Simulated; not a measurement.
This script for the interaction energy of a dimer with the counterpoise correction of BClH4Si, SMILES [SiH3]BCl with the program's Python interface holds a mistake.

Script `dimer.py`:
```python
# -*- coding: utf-8 -*-
import logging
import sys

import dft as az

logging.basicConfig(stream=sys.stdout, format="%(name)s: %(message)s")
logger = logging.getLogger("run")
logger.setLevel(logging.INFO)

FIRST = [
    ("Si", (-0.6132, 0.4766, -0.2724)),
    ("B", (0.8607, -0.5712, 0.5298)),
    ("Cl", (1.5559, -1.8603, -0.3251)),
    ("H", (-1.7986, -0.3457, -0.5523)),
    ("H", (-0.2382, 1.0891, -1.5541)),
    ("H", (-1.0813, 1.578, 0.577)),
    ("H", (1.3146, -0.3666, 1.5971)),
]
SECOND = [
    ("Si", (-5.6278, 1.6261, -1.0482)),
    ("B", (-4.4974, 1.0701, 0.4771)),
    ("Cl", (-4.078, 2.1879, 1.6814)),
    ("H", (-5.0025, 2.6844, -1.8537)),
    ("H", (-6.9278, 2.1618, -0.622)),
    ("H", (-5.9301, 0.5365, -1.9837)),
    ("H", (-4.0726, -0.0184, 0.6248)),
]

def energy(atoms, ghosts=()):
    molecule = az.Crystal.molecule()
    for symbol, xyz in atoms:
        molecule = molecule.atom(symbol, xyz)
    calc = (
        molecule.calculation()
        .basis(gaussian="cc-pVDZ")
        .functional("r2SCAN")
    )
    deck = calc.input()
    if ghosts:
        deck = deck.set(az.key.basis.gaussian.ghost_atoms, [{"symbol": s, "position_ang": list(xyz)} for s, xyz in ghosts])
    return az.Session.from_dict(deck).execute().report["free_energy_ev"]

both = energy(FIRST + SECOND)
alone = energy(FIRST) + energy(SECOND)
ghosted = energy(FIRST, SECOND) + energy(SECOND, FIRST)
logger.info(f"dimer {both:.6f} eV")
logger.info(f"interaction, uncorrected   {96.485332 * (both - alone):8.3f} kJ/mol")
logger.info(f"interaction, counterpoise  {96.485332 * (both - ghosted):8.3f} kJ/mol")
logger.info(f"basis-set superposition    {96.485332 * (alone - ghosted):8.3f} kJ/mol")
```

```console
$ python dimer.py
Traceback (most recent call last):
  File "dimer.py", line 44, in <module>
    both = energy(FIRST + SECOND)
  File "dimer.py", line 42, in energy
    return az.Session.from_dict(deck).execute().report["free_energy_ev"]
           ^^^^^^^^^^^^^^^^^^^^^^^^^^^^^^^^^^
AttributeError: 'dft.Session' object has no attribute 'execute'
$ echo $?
1
```

What is wrong, and how is it mended?

The fault: a session has to be planned before it's executed. The change:

```diff
--- before
+++ after
@@ -41,3 +41,3 @@
         deck = deck.set(az.key.basis.gaussian.ghost_atoms, [{"symbol": s, "position_ang": list(xyz)} for s, xyz in ghosts])
-    return az.Session.from_dict(deck).execute().report["free_energy_ev"]
+    return az.Session.from_dict(deck).plan().execute().report["free_energy_ev"]
```

The mended script runs so:

```console
$ python dimer.py
run: dimer -42279.413176 eV
run: interaction, uncorrected     -1.007 kJ/mol
run: interaction, counterpoise    -0.309 kJ/mol
run: basis-set superposition       0.698 kJ/mol
```

Reading the output:
- Total energies depend on the basis set; only differences at equal settings carry meaning.
- The dimer is a generated trial pose of unrelaxed monomers, not a minimum, so the figure is no binding energy, and the basis set is small.
- This level lacks the dispersion part of the attraction (electrostatics and induction are there), which can decide the sign where the interaction is weak.
- The whole script took 42 s on 1 thread of Arm Neoverse V1, with other jobs on the host, peak memory 0.3 GiB.

(A comment or docstring line of the script was reworded after the run, the code is as it ran; lines on the test bed's own set-up are left out of the output.)
